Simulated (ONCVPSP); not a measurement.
**An ONCV potential for Re, from input to tests**

Aim: build the potential from the settings below, then test how well it stands in for the atom: other configurations, scattering, ghost states and the plane-wave cutoff that it needs.

Method: ONCVPSP 4.0.1, LDA (Perdew-Wang 92), scalar-relativistic.

3 further runs of the same task are left out: 3 that didn't finish.

**1. Settings**

The settings as typed:

| Property | Result |
| --- | --- |
| element | rhenium (Re, Z = 75) |
| type | optimised norm-conserving Vanderbilt (ONCV) |
| frozen core | [Kr] 4d10 4f14 |
| valence charge | 15 |
| reference configuration | 5s2 5p6 5d5 6s2 |
| partial waves | 5s+6s: rc 1.60 bohr, ncon 3, nbas 6, qcut 8.1 1/bohr, 2 projectors; 5p: rc 1.35 bohr, ncon 4, nbas 8, qcut 6.2 1/bohr, 3 projectors, debl 3.3 Ha; 5d: rc 1.95 bohr, ncon 3, nbas 7, qcut 8.4 1/bohr, 2 projectors, debl 2.1 Ha |
| local potential | polynomial inside 1.20 bohr (lpopt 5, dvloc0 6 Ha) |
| core correction | Teter function, fcfact 3.25, rcfact 1.2 |

The nodes and maxima of the atom's own shells, from an earlier all-electron run, set the scale for the radii.

All-electron outer shells of the reference configuration (LDA (PZ), scalar-relativistic, ld1.x):

| shell | level (eV) | outermost node (bohr) | outermost maximum (bohr) |
| --- | --- | --- | --- |
| 5s | -85.51 | 0.52 | 0.93 |
| 5p | -47.21 | 0.56 | 1.06 |
| 4f | -42.60 | – | 0.41 |
| 6s | -6.16 | 1.24 | 2.54 |
| 5d | -5.57 | 0.62 | 1.43 |
| 6p | -1.44 | 1.48 | 3.61 |

**2. Generating the potential**

The input, Re.dat:

```
# ATOM AND REFERENCE CONFIGURATION
# atsym  z   nc   nv     iexc    psfile
  Re 75.00   10    4  -001012      upf
#
#   n    l    f
    1    0    2.00
    2    0    2.00
    2    1    6.00
    3    0    2.00
    3    1    6.00
    3    2   10.00
    4    0    2.00
    4    1    6.00
    4    2   10.00
    4    3   14.00
    5    0    2.00
    5    1    6.00
    5    2    5.00
    6    0    2.00
#
# PSEUDOPOTENTIAL AND OPTIMIZATION
# lmax
    2
#
#   l,   rc,      ep,       ncon, nbas, qcut
    0    1.60    0.00    3    6    8.10
    1    1.35    0.00    4    8    6.20
    2    1.95    0.00    3    7    8.40
#
# LOCAL POTENTIAL
# lloc, lpopt,  rc(5),   dvloc0
    4    5    1.20    6.00
#
# VANDERBILT-KLEINMAN-BYLANDER PROJECTORs
# l, nproj, debl
    0    2    0.70
    1    3    3.30
    2    2    2.10
#
# MODEL CORE CHARGE
# icmod, fcfact, rcfact
    3    3.25    1.20
#
# LOG DERIVATIVE ANALYSIS
# epsh1, epsh2, depsh
   -5.00    5.00    0.04
#
# OUTPUT GRID
# rlmax, drl
    6.00    0.01
#
# TEST CONFIGURATIONS
# ncnf
    4
# nvcnf
#   n    l    f
    4
    5    0    2.00
    5    1    6.00
    5    2    5.00
    6    0    1.00
#
    4
    5    0    2.00
    5    1    6.00
    5    2    5.00
    6    0    0.00
#
    4
    5    0    2.00
    5    1    6.00
    5    2    4.00
    6    0    0.00
#
    4
    5    0    2.00
    5    1    6.00
    5    2    5.50
    6    0    1.50
#
```

Launch:

```
$ oncvpsp.x < Re.dat > Re.out
```

The output, Re.out (without the consistency checks and plot data):

```text
ONCVPSP  (Optimized Norm-Conservinng Vanderbilt PSeudopotential)
scalar-relativistic version 4.0.1

#   n    l    f        energy (Ha)
    1    0    2.00    -2.6315399E+03
    2    0    2.00    -4.5630291E+02
    2    1    6.00    -3.9834090E+02
    3    0    2.00    -1.0562502E+02
    3    1    6.00    -8.8537637E+01
    3    2   10.00    -6.9139368E+01
    4    0    2.00    -2.2017521E+01
    4    1    6.00    -1.6410783E+01
    4    2   10.00    -9.3774643E+00
    4    3   14.00    -1.5652991E+00
    5    0    2.00    -3.1423673E+00
    5    1    6.00    -1.7349986E+00
    5    2    5.00    -2.0471244E-01
    6    0    2.00    -2.2617256E-01

Reference configufation results
  iterations    27
  all-electron total energy (Ha)   -1.66826024D+04

Begin loop to  construct optimized pseudo wave functions
and semi-local pseudopoentials for all angular momenta

Calculating optimized projector #   1

 for l=   0

    Fraction of norm inside rc  0.937105
    Optimizing pswf for qcut=   8.11 a_B^-1,  ecut=  32.90 Ha
    Residual kinetic energy error=  4.04D-06 Ha

    Energy error per electron        Cutoff
         Ha          eV             Ha
         0.01000     0.27211       18.41
         0.00100     0.02721       23.41
         0.00010     0.00272       27.27
         0.00001     0.00027       30.96

Calculating optimized projector #   2

 for l=   0

    Fraction of norm inside rc  0.056197
    Optimizing pswf for qcut=   8.11 a_B^-1,  ecut=  32.90 Ha
    Residual kinetic energy error=  8.86D-07 Ha

    Energy error per electron        Cutoff
         Ha          eV             Ha
         0.01000     0.27211       14.80
         0.00100     0.02721       21.38
         0.00010     0.00272       25.83
         0.00001     0.00027       29.43

   Wellstate for l =  1  n =  7
     eigenvalue =   1.5650
     asymptotic potential =   2.0650
     half-point radius =  3.6712

   Wellstate for l =  1  n =  8
     eigenvalue =   4.8650
     asymptotic potential =   5.3650
     half-point radius =  3.0457

Calculating optimized projector #   1

 for l=   1

    Fraction of norm inside rc  0.678633
    Optimizing pswf for qcut=   6.19 a_B^-1,  ecut=  19.14 Ha
    Residual kinetic energy error=  4.84D-03 Ha

    Energy error per electron        Cutoff
         Ha          eV             Ha
         0.01000     0.27211       15.11
         0.00100     0.02721       66.14
         0.00010     0.00272      111.58
         0.00001     0.00027      147.67

Calculating optimized projector #   2

 for l=   1

    Fraction of norm inside rc  0.053146
    Optimizing pswf for qcut=   6.19 a_B^-1,  ecut=  19.14 Ha
    Residual kinetic energy error=  2.38D-03 Ha

    Energy error per electron        Cutoff
         Ha          eV             Ha
         0.01000     0.27211        9.13
         0.00100     0.02721       22.88
         0.00010     0.00272       64.57
         0.00001     0.00027      112.34

Calculating optimized projector #   3

 for l=   1

    Fraction of norm inside rc  0.049332
    Optimizing pswf for qcut=   6.19 a_B^-1,  ecut=  19.14 Ha
    Residual kinetic energy error=  7.86D-03 Ha

    Energy error per electron        Cutoff
         Ha          eV             Ha
         0.01000     0.27211       17.90
         0.00100     0.02721       36.93
         0.00010     0.00272       80.22
         0.00001     0.00027      171.50

   Wellstate for l =  2  n =  7
     eigenvalue =   1.8953
     asymptotic potential =   2.3953
     half-point radius =  4.1276

Calculating optimized projector #   1

 for l=   2

    Fraction of norm inside rc  0.597082
    Optimizing pswf for qcut=   8.40 a_B^-1,  ecut=  35.27 Ha
    Residual kinetic energy error=  6.88D-09 Ha

    Energy error per electron        Cutoff
         Ha          eV             Ha
         0.01000     0.27211       12.13
         0.00100     0.02721       16.27
         0.00010     0.00272       20.01
         0.00001     0.00027       23.14

Calculating optimized projector #   2

 for l=   2

    Fraction of norm inside rc  0.107987
    Optimizing pswf for qcut=   8.40 a_B^-1,  ecut=  35.27 Ha
    Residual kinetic energy error=  6.70D-09 Ha

    Energy error per electron        Cutoff
         Ha          eV             Ha
         0.01000     0.27211       12.56
         0.00100     0.02721       16.59
         0.00010     0.00272       20.19
         0.00001     0.00027       23.10

Construct Vanderbilt / Kleinmman-Bylander projectors

B matrix Hermiticity error, ll=   0
   1   2    4.2506E-04

  Orthonormal projector coefficients  9.9444E+00  6.6283E-01

B matrix Hermiticity error, ll=   1
   1   2   -4.8837E-04
   1   3    9.7858E-04
   2   3    2.1077E-04

  Orthonormal projector coefficients  2.3363E+01  7.7141E+00  2.1045E+00

B matrix Hermiticity error, ll=   2
   1   2   -2.0157E-04

  Orthonormal projector coefficients  1.7914E+00  4.6223E-01

Model core correction analysis
  based on d2Exc/dn_idn_j

d2excae - all-electron derivatives

   -2.591905D-02   -2.297905D-02   -1.113815D-02   -1.923953D-03
   -2.297906D-02   -2.292438D-02   -1.416681D-02   -3.103195D-03
   -1.113819D-02   -1.416682D-02   -1.654091D-02   -1.155250D-02
   -1.923948D-03   -3.103108D-03   -1.155108D-02   -2.140155D-02

d2excps - pseudofunction derivatives with no core correction

   -4.554584D-02   -3.555272D-02   -1.508196D-02   -3.517857D-03
   -3.555378D-02   -3.185899D-02   -1.740755D-02   -4.053451D-03
   -1.508245D-02   -1.740776D-02   -1.797784D-02   -1.187993D-02
   -3.518118D-03   -4.053416D-03   -1.187851D-02   -2.160599D-02

rms 2nd derivative error    7.256828E-03

rmatch, rhocmatch    0.9123   11.5962

Teter function model core charge with specified parameters

d2excps - pseudofunction derivatives with core correction

   -3.443905D-02   -2.900308D-02   -1.342442D-02   -2.601608D-03
   -2.900322D-02   -2.768170D-02   -1.622632D-02   -3.554169D-03
   -1.342458D-02   -1.622641D-02   -1.758754D-02   -1.177090D-02
   -2.601639D-03   -3.554094D-03   -1.176948D-02   -2.152331D-02

rms 2nd derivative error    3.439394E-03

Pseudoatom total energy  -79.642887

Diagnostic tests using Vanderbilt-Kleinman-Bylander pseudopotentials
  1 or more projectors used as specified by nproj input data

   l    rcore       rmatch      e in        delta e   norm test  slope test

   0   1.6007622   1.6493648  -3.1423673   0.0000068   1.0002058   1.0001993
   0   1.6007622   1.6493648  -0.2261726   0.0000083   1.0000696   1.0000433

   1   1.3538899   1.3949969  -1.7349986  -0.0000147   1.0001842   1.0002166
   1   1.3538899   1.3949969   1.5650014   0.0000359   1.0005476   1.0005476
   1   1.3538899   1.3949969   4.8650014   0.0002556   1.0006353   1.0006353

   2   1.9501148   2.0093245  -0.2047124  -0.0000004   1.0000681   1.0000751
   2   1.9501148   2.0093245   1.8952876   0.0000374   1.0002802   1.0002802

 Testing for bound ghosts
   n   l    E NL Schr. Eq   E Basis Diag.   E Cutoff

   1   0       -3.142361       -3.142177     50.20
   2   0       -0.226164       -0.164468     50.20

   2   1       -1.735013       -1.734770    215.54

   3   2       -0.204713       -0.202193     67.82

 Testing for highly-localized positive-energy ghosts
       l    <radius>/rc     E Basis Diag.   E Cutoff

       0        0.870082        9.595330     50.20  WARNING - GHOST(+)

Test configuration 0

   n   l     f        eae           eps        diff
   1   0  2.0000-2631.53986950
   2   0  2.0000 -456.30290666
   2   1  6.0000 -398.34090287
   3   0  2.0000 -105.62502187
   3   1  6.0000  -88.53763731
   3   2 10.0000  -69.13936843
   4   0  2.0000  -22.01752070
   4   1  6.0000  -16.41078322
   4   2 10.0000   -9.37746428
   4   3 14.0000   -1.56529910
   5   0  2.0000   -3.14236727   -3.14236052    6.75D-06
   5   1  6.0000   -1.73499862   -1.73501327   -1.47D-05
   5   2  5.0000   -0.20471244   -0.20471288   -4.39D-07
   6   0  2.0000   -0.22617256   -0.22616423    8.33D-06

    Total energies and differences
      AE_ref= -1.66826024D+04  AE_tst= -1.66826024D+04  dif=  0.00D+00
      PS_ref= -7.96428867D+01  PS_tst= -7.96428867D+01  dif= -7.11D-14
      PSP excitation error=  7.11D-14

Test configuration 1

   n   l     f        eae           eps        diff
   1   0  2.0000-2631.82983985
   2   0  2.0000 -456.59081966
   2   1  6.0000 -398.62888539
   3   0  2.0000 -105.91323188
   3   1  6.0000  -88.82584800
   3   2 10.0000  -69.42741595
   4   0  2.0000  -22.30585992
   4   1  6.0000  -16.69910174
   4   2 10.0000   -9.66569605
   4   3 14.0000   -1.85350065
   5   0  2.0000   -3.43071725   -3.43128969   -5.72D-04
   5   1  6.0000   -2.02387899   -2.02413950   -2.61D-04
   5   2  5.0000   -0.48535890   -0.48531377    4.51D-05
   6   0  1.0000   -0.47751631   -0.47751339    2.92D-06

    Total energies and differences
      AE_ref= -1.66826024D+04  AE_tst= -1.66822530D+04  dif=  3.49D-01
      PS_ref= -7.96428867D+01  PS_tst= -7.92933586D+01  dif=  3.50D-01
      PSP excitation error= -1.14D-04

Test configuration 2

   n   l     f        eae           eps        diff
   1   0  2.0000-2632.16025490
   2   0  2.0000 -456.91843432
   2   1  6.0000 -398.95660407
   3   0  2.0000 -106.24090346
   3   1  6.0000  -89.15352223
   3   2 10.0000  -69.75492045
   4   0  2.0000  -22.63359971
   4   1  6.0000  -17.02681181
   4   2 10.0000   -9.99328217
   4   3 14.0000   -2.18090058
   5   0  2.0000   -3.75745184   -3.75903507   -1.58D-03
   5   1  6.0000   -2.35028349   -2.35100582   -7.22D-04
   5   2  5.0000   -0.79843369   -0.79833926    9.44D-05

    Total energies and differences
      AE_ref= -1.66826024D+04  AE_tst= -1.66816403D+04  dif=  9.62D-01
      PS_ref= -7.96428867D+01  PS_tst= -7.86804958D+01  dif=  9.62D-01
      PSP excitation error= -3.10D-04

Test configuration 3

   n   l     f        eae           eps        diff
   1   0  2.0000-2632.65346395
   2   0  2.0000 -457.41342268
   2   1  6.0000 -399.45159152
   3   0  2.0000 -106.73304269
   3   1  6.0000  -89.64567313
   3   2 10.0000  -70.24760405
   4   0  2.0000  -23.12502419
   4   1  6.0000  -17.51826933
   4   2 10.0000  -10.48479333
   4   3 14.0000   -2.67128374
   5   0  2.0000   -4.24066860   -4.24384271   -3.17D-03
   5   1  6.0000   -2.82373108   -2.82551264   -1.78D-03
   5   2  4.0000   -1.22681598   -1.22704041   -2.24D-04

    Total energies and differences
      AE_ref= -1.66826024D+04  AE_tst= -1.66806317D+04  dif=  1.97D+00
      PS_ref= -7.96428867D+01  PS_tst= -7.76716819D+01  dif=  1.97D+00
      PSP excitation error= -5.18D-04

Test configuration 4

   n   l     f        eae           eps        diff
   1   0  2.0000-2631.49920756
   2   0  2.0000 -456.26033499
   2   1  6.0000 -398.29839741
   3   0  2.0000 -105.58301911
   3   1  6.0000  -88.49563440
   3   2 10.0000  -69.09716871
   4   0  2.0000  -21.97558814
   4   1  6.0000  -16.36881150
   4   2 10.0000   -9.33539465
   4   3 14.0000   -1.52335570
   5   0  2.0000   -3.10156049   -3.10173328   -1.73D-04
   5   1  6.0000   -1.69678831   -1.69682479   -3.65D-05
   5   2  5.5000   -0.17864898   -0.17860441    4.46D-05
   6   0  1.5000   -0.21438542   -0.21440440   -1.90D-05

    Total energies and differences
      AE_ref= -1.66826024D+04  AE_tst= -1.66825881D+04  dif=  1.43D-02
      PS_ref= -7.96428867D+01  PS_tst= -7.96285119D+01  dif=  1.44D-02
      PSP excitation error= -8.37D-05
```

Run time: 4.8 s. Hardware: 1 thread, shared host.

All-electron and pseudo partial waves u(r) = r·R(r), from the program's wave files:

```
r (bohr)    5p AE   5p PS    5s AE   5s PS
   0.098   0.1854  0.0202   0.1472  0.0766
   0.195   0.1973  0.0758   0.2237  0.1680
   0.292  -0.3901  0.1607  -0.4987  0.2852
   0.390  -0.5473  0.2730  -0.5927  0.4309
   0.488  -0.2918  0.4085  -0.1763  0.5954
   0.585   0.1071  0.5538   0.3468  0.7604
   0.682   0.4829  0.6930   0.7703  0.9077
   0.780   0.7695  0.8159   1.0370  1.0203
   0.878   0.9512  0.9188   1.1568  1.0841
   0.975   1.0408  0.9964   1.1671  1.0947
   1.072   1.0616  1.0362   1.1075  1.0571
   1.170   1.0335  1.0267   1.0072  0.9803
   1.268   0.9741  0.9735   0.8890  0.8782
   1.365   0.8973  0.8972   0.7687  0.7658
   1.463   0.8115  0.8114   0.6527  0.6523
   1.560   0.7249  0.7248   0.5482  0.5481
   1.658   0.6400  0.6399   0.4549  0.4548
   1.755   0.5610  0.5609   0.3751  0.3750
   1.852   0.4885  0.4884   0.3073  0.3072
   1.950   0.4224  0.4224   0.2499  0.2498
   2.047   0.3642  0.3642   0.2027  0.2027
   2.145   0.3124  0.3123   0.1635  0.1635
   2.242   0.2675  0.2674   0.1317  0.1317
   2.340   0.2281  0.2280   0.1056  0.1056
   2.438   0.1940  0.1940   0.0845  0.0845
   2.535   0.1650  0.1650   0.0676  0.0676
```

Densities times 4π (e/bohr³); a dash where the program caps the true core:

| r (bohr) | pseudo valence | true core | model core |
| --- | --- | --- | --- |
| 0.098 | 1.586 | – | 36.74 |
| 0.292 | 4.002 | – | 30.05 |
| 0.488 | 7.97 | – | 19.85 |
| 0.682 | 11.21 | – | 10.49 |
| 0.878 | 11.56 | 14.94 | 4.228 |
| 1.072 | 9.544 | 3.802 | 1.241 |
| 1.268 | 6.261 | 1.1 | 0.2248 |
| 1.463 | 3.681 | 0.3544 | 0.01681 |
| 1.658 | 2.167 | 0.1222 | 3.954e-05 |
| 1.852 | 1.333 | 0.04431 | 0.0007677 |
| 2.047 | 0.8632 | 0.01656 | 0.0001384 |
| 2.242 | 0.5869 | 0.006372 | 7.973e-06 |
| 2.438 | 0.4129 | 0.002497 | 3.381e-05 |

**3. Transferability, from the output's test configurations**

Excitation and ionisation energies from 5s2 5p6 5d5 6s2, with the error of the potential.

```tsv
valence configuration	charge	ΔE all-electron (eV)	error AE − PS (meV)
5s2 5p6 5d5 6s1	+1	9.508	-3.1
5s2 5p6 5d5 6s0	+2	26.180	-8.4
5s2 5p6 5d4 6s0	+3	53.625	-14
5s2 5p6 5d5.5 6s1.5	0	0.389	-2.3
```

**4. Logarithmic derivatives**

Taken from the files of the generation run. The phase is arctan(r·R′/R) of the radial function R, unwrapped, with energies in Ha. A pole is an energy at which the radial function vanishes at the test radius. The pseudo phase is shifted by a multiple of π to meet the all-electron one at the reference energy. Levels narrower than the energy grid can be missing from the poles. The last column is the largest difference on the grid between −0.5 and +0.5 Ha.

| channel | radius (bohr) | reference (Ha) | poles AE | poles PS | window around the reference with phases within 0.05 rad (Ha) | largest difference near zero (rad) |
| --- | --- | --- | --- | --- | --- | --- |
| s | 1.62 | -0.23 | -2.58 | -2.58 | the whole range | 0.000 |
| p | 1.37 | -1.73 | 0.81 | 0.81 | the whole range | 0.000 |
| d | 1.97 | -0.20 | 0.74 | 0.74 | the whole range | 0.000 |

Phases (rad) along the scan:

| E (Ha) | s AE | s PS | p AE | p PS |
| --- | --- | --- | --- | --- |
| -4.96 | 1.130 | 1.130 | 1.030 | 1.030 |
| -4.48 | 0.973 | 0.973 | 0.917 | 0.917 |
| -4.00 | 0.483 | 0.483 | 0.733 | 0.733 |
| -3.52 | -0.847 | -0.847 | 0.413 | 0.413 |
| -3.04 | -1.397 | -1.397 | -0.102 | -0.102 |
| -2.56 | -1.575 | -1.575 | -0.646 | -0.646 |
| -2.08 | -1.670 | -1.670 | -1.003 | -1.003 |
| -1.60 | -1.740 | -1.740 | -1.209 | -1.209 |
| -1.12 | -1.806 | -1.806 | -1.335 | -1.335 |
| -0.64 | -1.878 | -1.878 | -1.420 | -1.420 |
| -0.16 | -1.970 | -1.970 | -1.482 | -1.482 |
| 0.32 | -2.107 | -2.107 | -1.530 | -1.530 |
| 0.80 | -2.336 | -2.337 | -1.570 | -1.570 |
| 1.28 | -2.760 | -2.761 | -1.605 | -1.605 |
| 1.76 | -3.395 | -3.398 | -1.638 | -1.638 |
| 2.24 | -3.908 | -3.912 | -1.670 | -1.670 |
| 2.72 | -4.189 | -4.193 | -1.702 | -1.702 |
| 3.20 | -4.346 | -4.349 | -1.737 | -1.737 |
| 3.68 | -4.442 | -4.446 | -1.777 | -1.777 |
| 4.16 | -4.507 | -4.512 | -1.824 | -1.824 |
| 4.64 | -4.555 | -4.560 | -1.884 | -1.884 |

**5. Convergence and ghost test**

Read off the output, the cutoffs (Ha) at which the residual kinetic energy of the hardest occupied pseudo-wave falls to 1 and 0.1 mHa per electron: 66 Ha and 112 Ha.

The program's own ghost test: no bound ghost flagged; GHOST(+) flagged for s at 261.1 eV.

Cutoff (Ha) at which the first wave of each channel reaches a given error (Ha per electron):

```
  error     s      p     d
1.0e-02  18.4   15.1  12.1
3.2e-03  21.3   23.1  14.3
1.0e-03  23.4   66.1  16.3
3.2e-04  25.4  101.8  18.3
1.0e-04  27.3  111.6  20.0
3.2e-05  29.1  119.5  21.6
1.0e-05  31.0  147.7  23.1
```

**6. Results**

| quantity | value |
| --- | --- |
| cutoffs for 1 and 0.1 mHa per electron, occupied waves | 66 Ha and 112 Ha |
| bound ghosts | none found |
| GHOST(+) flags | s at 261 eV |
| largest test error (AE − PS) | -14 meV, for 5s2 5p6 5d4 6s0 |
| largest phase difference near zero energy, channels read | 0.000 rad |
| rms error of d²Exc/dn², without and with the model core | 7.26 and 3.44 mHa |

The worst unpolarised test, 5s2 5p6 5d4 6s0, is off by 14 meV on 53.6 eV; by total energies transferability rates as good. By its cutoff, 66 Ha for the looser tolerance, it is very hard. At the looser tolerance the 5p wave is the slowest; 5s needs 23 Ha. It is free of bound ghosts as far as tested. Near zero energy the phases of the channels with partial waves agree within 0.001 rad. The program also flags highly localised states, GHOST(+) (s). These are tests on the free atom; a crystal test is still owed.
